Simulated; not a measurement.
# MgZnH radical: an energy map over bond length Mg1–Zn2 and bond length Mg1–H3

How does the energy of HMgZn, SMILES [MgH][Zn], spin multiplicity 2 change over two coordinates at once? A grid of runs gives the map.

Computed with an electronic-structure code. Level: UKS PBE0-D4/def2-TZVP.

## (1) The starting structure

SMILES `[MgH][Zn]`, 3 atoms, charge 0, spin multiplicity 2.

Atoms are counted from 1 here; the program's logs count them from 0.

Bond lengths: Mg1–H3 1.750 Å.

As a file:

| atom | x (Å) | y (Å) | z (Å) |
| --- | --- | --- | --- |
| Mg1 | -0.32027 | -0.37739 | -0.20877 |
| Zn2 | 2.11128 | 0.17260 | 1.16509 |
| H3 | -1.79101 | 0.20479 | -0.95632 |

## (3) The grid

- bond length Mg1–Zn2: 11 values from 2.393 to 4.377 Å
- bond length Mg1–H3: 11 values from 1.457 to 2.255 Å

Nothing else is relaxed (all other coordinates rigid). Energies count from the relaxed molecule at the same level.

(The set-up runs are not shown.)

## (4) The run at bond length Mg1–Zn2 = 2.790 Å, bond length Mg1–H3 = 1.697 Å

The input, input.yaml:

```yaml
crystal:
  periodic: [false, false, false]
  atoms:
    - { symbol: Mg, position_ang: [-0.34552, -0.017958, -0.189734] }
    - { symbol: Zn, position_ang: [2.102211, 0.039048, 1.147975] }
    - { symbol: H, position_ang: [-1.835754, -0.02358, -1.001509] }
magnetization:
  spin_polarized: true
  initial_magnetization: 1
basis:
  gaussian: { orbitals: def2-TZVP }
hamiltonian:
  xc: pbe0
  dispersion: d4
output:
  forces: true
```

Launch:

```
$ dft run input.yaml --threads 1 --pin off --max-ram 2560MiB --backend cpu --events-out ev --progress --plain --runs-dir out
```

Further runs follow: all other points of the grid.

**Question.** What will these runs give? Wanted: lowest point; highest computed point; ⟨S²⟩; dipole moment.

As calculated:

```
               quantity                                                                                                                                                                    value
           lowest point                                                                                                  bond length Mg1–Zn2 = 2.988 Å, bond length Mg1–H3 = 1.776 Å, 0.8 kJ/mol
 highest computed point                                                                                bond length Mg1–Zn2 = 2.393 Å, bond length Mg1–H3 = 2.255 Å, 93.3 kJ/mol above the lowest
              ⟨S²⟩ (ħ²)  0.754 at bond length Mg1–Zn2 = 4.377 Å, bond length Mg1–H3 = 1.457 Å to 0.778 at bond length Mg1–Zn2 = 3.186 Å, bond length Mg1–H3 = 2.255 Å; 0.762 at the lowest point
      dipole moment (D)     0.03 at bond length Mg1–Zn2 = 3.186 Å, bond length Mg1–H3 = 1.457 Å to 2.64 at bond length Mg1–Zn2 = 2.790 Å, bond length Mg1–H3 = 2.255 Å; 1.03 at the lowest point
time for the whole task                                                                                                                                          11 min on 1 thread, shared host
```

In words: The lowest computed point is at bond length Mg1–Zn2 = 2.988 Å, bond length Mg1–H3 = 1.776 Å, 0.8 kJ/mol from the relaxed molecule at the same level. It is the only kind of minimum in the scanned range. The highest computed point, bond length Mg1–Zn2 = 2.393 Å, bond length Mg1–H3 = 2.255 Å, lies 93.3 kJ/mol above the lowest. Round the minimum the two coordinates are nearly uncoupled.

Hardware for the timed run behind this: one thread of Arm Neoverse V2. The machine was shared, and the program was a development build.
